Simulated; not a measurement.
# Ti2H: a closer look at a trial structure

The task, for Ti2H: compute bands, density of states and charges, tighten the relaxation and test it by its phonons.

Program: an electronic-structure code. Level of theory: DFT PBE, scalar-relativistic, plane waves, PAW. These are calculated values, not measurements.

### 1 Starting point

The structure is tetragonal, space group P4mm (No. 99). Conventional cell: a = 2.780 Å, b = 2.780 Å, c = 4.704 Å, α = 90.00°, β = 90.00°, γ = 90.00°. Around Ti (site symmetry 4mm) lie 4 H at 1.99 Å. Around Ti (site symmetry 4mm) lie 1 H at 1.98 Å. Around H (site symmetry 4mm) lie 5 Ti at 1.98 to 1.99 Å.

As a file:

```cif
data_structure
_symmetry_space_group_name_H-M 'P 1'
_symmetry_Int_Tables_number 1
_cell_length_a 2.7798
_cell_length_b 2.7798
_cell_length_c 4.7043
_cell_angle_alpha 90.000
_cell_angle_beta 90.000
_cell_angle_gamma 90.000
_cell_volume 36.35
loop_
_atom_site_label
_atom_site_type_symbol
_atom_site_fract_x
_atom_site_fract_y
_atom_site_fract_z
_atom_site_occupancy
Ti1 Ti 0.00000 0.00000 0.31254 1
Ti2 Ti 0.50000 0.50000 0.83249 1
H1 H 0.50000 0.50000 0.25300 1
```

The cell was relaxed beforehand at this level, from a generated guess; it is a trial structure. At a tolerance of 0.05 Å it has space group P4mm (No. 99); it has 12.12 Å³/atom, an uncorrected energy of -0.19 eV/atom over the elements.

### 2 Electronic structure at the relaxed geometry

The input, input.yaml:

```yaml
crystal:
  lattice:
    - [2.7798312309, 0.0, 0.0]
    - [0.0, 2.7798312309, 0.0]
    - [0.0, 0.0, 4.7043008937]
  atoms:
    - { symbol: Ti, position: [0.0, 0.0, 0.3125436699] }
    - { symbol: Ti, position: [0.5, 0.5, 0.8324891054] }
    - { symbol: H, position: [0.5, 0.5, 0.2529961947] }
basis:
  ecutwfc: 420
kpoints:
  mp_grid: { grid: [16, 16, 10] }
  band_path:
    path:
      - [[0.0, 0.0, 0.0], [0.0, 0.5, 0.0], [0.5, 0.5, 0.0], [0.0, 0.0, 0.0], [0.0, 0.0, 0.5], [0.0, 0.5, 0.5], [0.5, 0.5, 0.5], [0.0, 0.0, 0.5]]
      - [[0.0, 0.5, 0.0], [0.0, 0.5, 0.5]]
      - [[0.5, 0.5, 0.0], [0.5, 0.5, 0.5]]
    npoints: 14
hamiltonian:
  xc: pbe
scf:
  occupations: { method: gaussian, width: 0.1 }
  n_extra_bands: 7
output:
  forces: true
  stress: true
  eigenvalues: true
  populations: true
  dos: { projected: true, de: 0.02, nscf_kmesh: { grid: [20, 20, 12] } }
  bader: true
```

Command:

```bash
> dft run input.yaml --threads 1 --pin off --max-ram 2560MiB --backend cpu --events-out ev --progress --plain --runs-dir out
```

What it wrote:

```text
Warning: RAYON_NUM_THREADS=1 ignored (pool sized by the plan → 1); use --threads N
scf.n_extra_bands = 7 over 13 filled bands (N_el = 25.0): the run solves 20 bands
Engine: dft, x86_64-unknown-linux-gnu
Pseudopotentials: kind: paw
Pseudopotential: Ti, paw, valence charge 12, recommended cutoff 420 eV (normal), Ti.paw
Pseudopotential: H, paw, valence charge 1, recommended cutoff 420 eV (normal), H.paw
Functional definition: PBE
  parameter kappa = 0.804
  parameter beta = 0.06672455060314922
  exchange = pbe_x(kappa = kappa, mu = beta*pi^2/3)
  correlation = pbe_c(beta = beta)
Crystal: 3 atoms, lattice volume = 36.352 Å³
Basis set: ecut = 420 eV, 715 PW (Γ), exchange–correlation on 40×40×64 points (8 copies of the dense FFT grid, shifted against one another)
Bands: 20, of which v1, the nominal top of the filled ones, is band 13 counted from 1 (12 counted from 0)
Symmetry: 8 space group operations
Space group: P4mm (ITA 99), of the structure as read, at distance tolerance 3.3e-5 Å
k-points: 270 of 2560 (time reversal used)
Non-local potential: Ti, projectors of the file, l = 0: 3, l = 1: 2, l = 2: 3, l = 3: 1
Non-local potential: H, projectors of the file, l = 0: 2, l = 1: 1
PAW form: soft (Blöchl's): semilocal exchange-correlation on the pseudo side does not see the compensation charge
PAW one-centre angular grid: Ti, 590 points (default); XC on 64 Gauss nodes
PAW one-centre angular grid: H, 110 points (default); XC on 64 Gauss nodes
Initial density: superposition of atomic densities (neutral atoms: chi_scale 0, normalization atom), corrected by the library's trained network
Initial wavefunctions: pseudopotential atomic-orbital guess
Functional: x = pbe(κ = 0.804, μ = 0.2195149727645171), c = pbe(β = 0.06672455060314922)
SCF iter   1: F=—  HF=-5015.799952 eV  |F-HF|=—  |Δ(HF+E_count)|=         —  Δρ=2.24e-2  dr2=4.66e-1  ethr=1.77e-3  ⟨swp⟩=4.4  Hψ=22601  notcnv=0
preconditioner: auto → none  [metal: Δε(μ)=0.003 eV  Ē_g=4.899 eV  σ=0.100 eV  W_gap=0.02  n_scr=6 (ndim 8)  ℏωp=18.5 eV  f_vac=0.000  D(μ)=3.86/eV (n_scr^D=46)  sad-step TF]
SCF iter   2: F=—  HF=-5015.797510 eV  |F-HF|=—  |Δ(HF+E_count)|=   2.44e-3  Δρ=2.21e-2  dr2=4.37e-1  ethr=1.77e-3  ⟨swp⟩=1.0  Hψ=7560  notcnv=0
SCF iter   3: F=—  HF=-5015.775917 eV  |F-HF|=—  |Δ(HF+E_count)|=   2.16e-2  Δρ=8.70e-3  dr2=4.47e-2  ethr=1.75e-3  ⟨swp⟩=1.1  Hψ=5073  notcnv=0
SCF iter   4: F=—  HF=-5015.773703 eV  |F-HF|=—  |Δ(HF+E_count)|=   2.21e-3  Δρ=1.66e-3  dr2=2.10e-3  ethr=1.79e-4  ⟨swp⟩=2.0  Hψ=6480  notcnv=0
SCF iter   5: F=—  HF=-5015.773602 eV  |F-HF|=—  |Δ(HF+E_count)|=   1.01e-4  Δρ=9.91e-4  dr2=1.53e-3  ethr=8.39e-6  ⟨swp⟩=2.0  Hψ=6749  notcnv=0  defer=3
SCF iter   6: F=—  HF=-5015.773261 eV  |F-HF|=—  |Δ(HF+E_count)|=   3.41e-4  Δρ=2.81e-4  dr2=8.08e-5  ethr=6.13e-6  ⟨swp⟩=2.0  Hψ=5987  notcnv=0  defer=4
SCF iter   7: F=—  HF=-5015.773139 eV  |F-HF|=—  |Δ(HF+E_count)|=   1.23e-4  Δρ=5.73e-5  dr2=3.04e-6  ethr=3.23e-7  ⟨swp⟩=2.1  Hψ=6251  notcnv=0  defer=277
SCF iter   8: F=-5015.773138 eV  HF=-5015.773138 eV  |F-HF|=2.31e-8  |Δ(HF+E_count)|=   3.82e-7  Δρ=9.38e-6  dr2=4.58e-8  ethr=4.00e-10  ⟨swp⟩=6.0  Hψ=21487  notcnv=0
SCF 1 converged in 8 iterations: F = -5015.773138 eV  dr2 = 4.58e-8
NSCF: frozen V_eff on 129 k-points
NSCF: frozen V_eff on 462 k-points
SCF converged after 8 iterations
Free energy (F): -5015.773138 eV
Harris-Foulkes:  -5015.773138 eV  (|F-HF|=2.31e-8)
Internal energy: -5015.752863 eV  (E = F + TS)
E sigma→0 (E₀):  -5015.763001 eV
Entropy (-TS):   -0.020275 eV (-6.758 meV/atom)
Fermi energy:    13.076478 eV
--- Per-component energies (eV) ---
  E_band       = -316.360095
  E_kinetic    = 560.602587
  E_local      = -1654.791988  (includes V_loc(G=0)·N_el)
  E_nonlocal   = 17.895267
  E_hartree    = 679.880425
  E_xc         = -204.912236
  E_vxc        = -256.884068  (∫ρ·V_xc dr)
  E_paw        = -2096.074973  (= ΣΔE_a)
  E_vpaw       = -342.941429  (= ΣTr[D̂ρ^β])
  E_aug_tail   = -0.000945  (compensation charges beyond the density's cutoff)
  E_ewald      = -2318.351000
  E_smearing   = -0.020275  (= −TS)
  E_closure    = 0.000000  (closes the sum)
  Σ components = -5015.773138   (vs F -5015.773138, Δ=0.00e0)
--- Forces (eV/Å), atoms counted from 1 ---
  atom   1  Ti    -0.00000000     0.00000000     0.00007590
  atom   2  Ti     0.00000000     0.00000000    -0.00020091
  atom   3  H     -0.00000000     0.00000000     0.00016588
  max |Σ_I F_I| component: 4.09e-5 eV/Å
--- Stress (GPa, compression-positive) ---
       -0.011512       0.000000       0.000000
        0.000000      -0.011512       0.000000
        0.000000       0.000000       0.007111
  P = ⅓ Tr σ = -0.0053 GPa (-0.053 kbar)
--- Band table (eV; the first three rows and the last of 270) ---
  k-point 0: bands = ["-43.6276", "-43.5297", "-20.0697", "-19.6331", "-19.6331", "-19.5701", "-19.5172", "-19.5172", "4.3599", "9.2970", "11.5022", "12.9919", "13.2363", "14.3555", "14.4589", "14.4589", "16.0858", "16.5963", "16.6683", "16.6683"]
  k-point 1: bands = ["-43.6256", "-43.5316", "-20.0591", "-19.6306", "-19.6306", "-19.5818", "-19.5197", "-19.5197", "4.4080", "9.2795", "11.5307", "12.9522", "13.1134", "14.2906", "14.4985", "14.4985", "16.0950", "16.5862", "16.5945", "16.5945"]
  k-point 2: bands = ["-43.6202", "-43.5371", "-20.0285", "-19.6237", "-19.6237", "-19.6151", "-19.5267", "-19.5267", "4.5407", "9.2157", "11.6134", "12.8401", "12.8543", "14.1011", "14.6152", "14.6152", "16.1210", "16.3910", "16.3910", "16.5579"]
  k-point 269: bands = ["-43.4604", "-43.4196", "-20.0819", "-20.0819", "-20.0061", "-20.0061", "-19.7555", "-19.6415", "6.5417", "11.3186", "12.4947", "12.4947", "13.0530", "13.0530", "14.4873", "15.0654", "17.2778", "17.3382", "20.0627", "20.1263"]
--- Löwdin populations: 3 sites ---
  site symbol       q [e]
     0     Ti     11.7520
     1     Ti     11.7731
     2      H      1.2109
  spilling = 0.010559 (of n_electrons = 25.000000)
--- Bader charges: 3 sites ---
  site symbol  charge [e]  shift [e]
     0     Ti      0.5074     0.0001
     1     Ti      0.2916     0.0000
     2      H     -0.7990     0.0001
  estimated error of the sums over rays = 6.0e-4 e
```

Wall time 1.9 min (1 thread of AMD EPYC (Zen 3), shared host); peak memory 0.5 GiB.

By site:

```tsv
atom	Löwdin electrons	Bader charge (e)	Bader volume (Å³)
Ti1	11.75	+0.51	14.3
Ti2	11.77	+0.29	16.3
H3	1.21	-0.80	5.7
```

The Löwdin counts miss 0.26 of the 25 electrons, which the atomic orbitals do not span, so they are no charges.

bands.tsv at the labelled points (eV, zero at the Fermi level; the bands nearest the Fermi level):

```
point  band 10  band 11  band 12  band 13  band 14  band 15  band 16  band 17
    Γ    -3.78    -1.57    -0.09     0.16     1.28     1.38     1.38     3.01
    X    -2.11    -1.11    -0.89    -0.60    -0.20     1.32     1.88     2.68
    M    -2.34    -1.65    -1.65     2.99     3.00     3.00     3.21     3.33
    Γ    -3.78    -1.57    -0.09     0.16     1.28     1.38     1.38     3.01
    Z    -4.19    -1.10    -0.68    -0.48     0.36     2.13     2.13     2.51
    R    -2.79    -2.41    -0.13     0.02     0.63     0.99     1.48     3.12
    A    -1.76    -0.58    -0.58    -0.02    -0.02     1.41     1.99     4.20
    Z    -4.19    -1.10    -0.68    -0.48     0.36     2.13     2.13     2.51
    X    -2.11    -1.11    -0.89    -0.60    -0.20     1.32     1.88     2.68
    R    -2.79    -2.41    -0.13     0.02     0.63     0.99     1.48     3.12
    M    -2.34    -1.65    -1.65     2.99     3.00     3.00     3.21     3.33
    A    -1.76    -0.58    -0.58    -0.02    -0.02     1.41     1.99     4.20
```

States per cell in windows of 1 eV, from dos.tsv and pdos.tsv (zero at the Fermi level):

```
from  to  total  Ti 4s  Ti 3d  H 1s
  -8  -7   0.39   0.14   0.04  0.17
  -7  -6   1.16   0.16   0.33  0.61
  -6  -5   0.32   0.03   0.06  0.21
  -5  -4   0.01   0.01   0.00  0.00
  -4  -3   0.35   0.21   0.10  0.01
  -3  -2   1.08   0.37   0.63  0.03
  -2  -1   2.72   0.28   2.32  0.03
  -1   0   2.81   0.14   2.47  0.02
   0   1   2.79   0.11   2.53  0.01
   1   2   3.50   0.07   3.34  0.01
   2   3   3.45   0.05   3.32  0.02
```

The solved bands begin to run out at 3.2 eV, so nothing above is shown.

Below -8 eV lie 16 or so more states.

### 3 Changed: ecutrho_ratio 8

The input, input.yaml:

```yaml
crystal:
  lattice:
    - [2.7798312309, 0.0, 0.0]
    - [0.0, 2.7798312309, 0.0]
    - [0.0, 0.0, 4.7043008937]
  atoms:
    - { symbol: Ti, position: [0.0, 0.0, 0.3125436699] }
    - { symbol: Ti, position: [0.5, 0.5, 0.8324891054] }
    - { symbol: H, position: [0.5, 0.5, 0.2529961947] }
basis:
  ecutwfc: 420
  ecutrho_ratio: 8
kpoints:
  mp_grid: { grid: [16, 16, 10] }
hamiltonian:
  xc: pbe
scf:
  occupations: { method: gaussian, width: 0.1 }
output:
  forces: true
  eigenvalues: true
  stress: true
```

Command:

```bash
> dft run input.yaml --threads 1 --pin off --max-ram 2560MiB --backend cpu --events-out ev --progress --plain --runs-dir out
```

What it wrote, shortened:

```text
Warning: RAYON_NUM_THREADS=1 ignored (pool sized by the plan → 1); use --threads N
[...]
Pseudopotentials: kind: paw
Pseudopotential: Ti, paw, valence charge 12, recommended cutoff 420 eV (normal), Ti.paw
Pseudopotential: H, paw, valence charge 1, recommended cutoff 420 eV (normal), H.paw
Functional definition: PBE
[...]
Crystal: 3 atoms, lattice volume = 36.352 Å³
[...]
  atom   3  H     -0.00000000     0.00000000     0.00015109
[...]
--- Stress (GPa, compression-positive) ---
       -0.011796       0.000000       0.000000
        0.000000      -0.011796       0.000000
       -0.000000       0.000000       0.006957
  P = ⅓ Tr σ = -0.0055 GPa (-0.055 kbar)
--- Band table (eV; the first three rows and the last of 270) ---
  k-point 0: bands = ["-43.6275", "-43.5296", "-20.0697", "-19.6330", "-19.6330", "-19.5701", "-19.5171", "-19.5171", "4.3598", "9.2970", "11.5023", "12.9919", "13.2363", "14.3555", "14.4590", "14.4590", "16.0859"]
[...]
```

It took 36 s on 1 thread of AMD EPYC (Zen 3), shared host; peak memory 0.5 GiB.

```tsv
run	ending	energy change	pressure (GPa)	gap (eV)	force (eV/Å)	cycles	time
step 2	converged	0	0.0	0.00	0.00	8	1.9 min
variant	converged	0.0 meV/atom	0.0	0.00	0.00	8	36 s
```

Changing the numerical grids leaves the energy as it was (0.0 meV/atom).

(Part 1 of 3 ends here.)
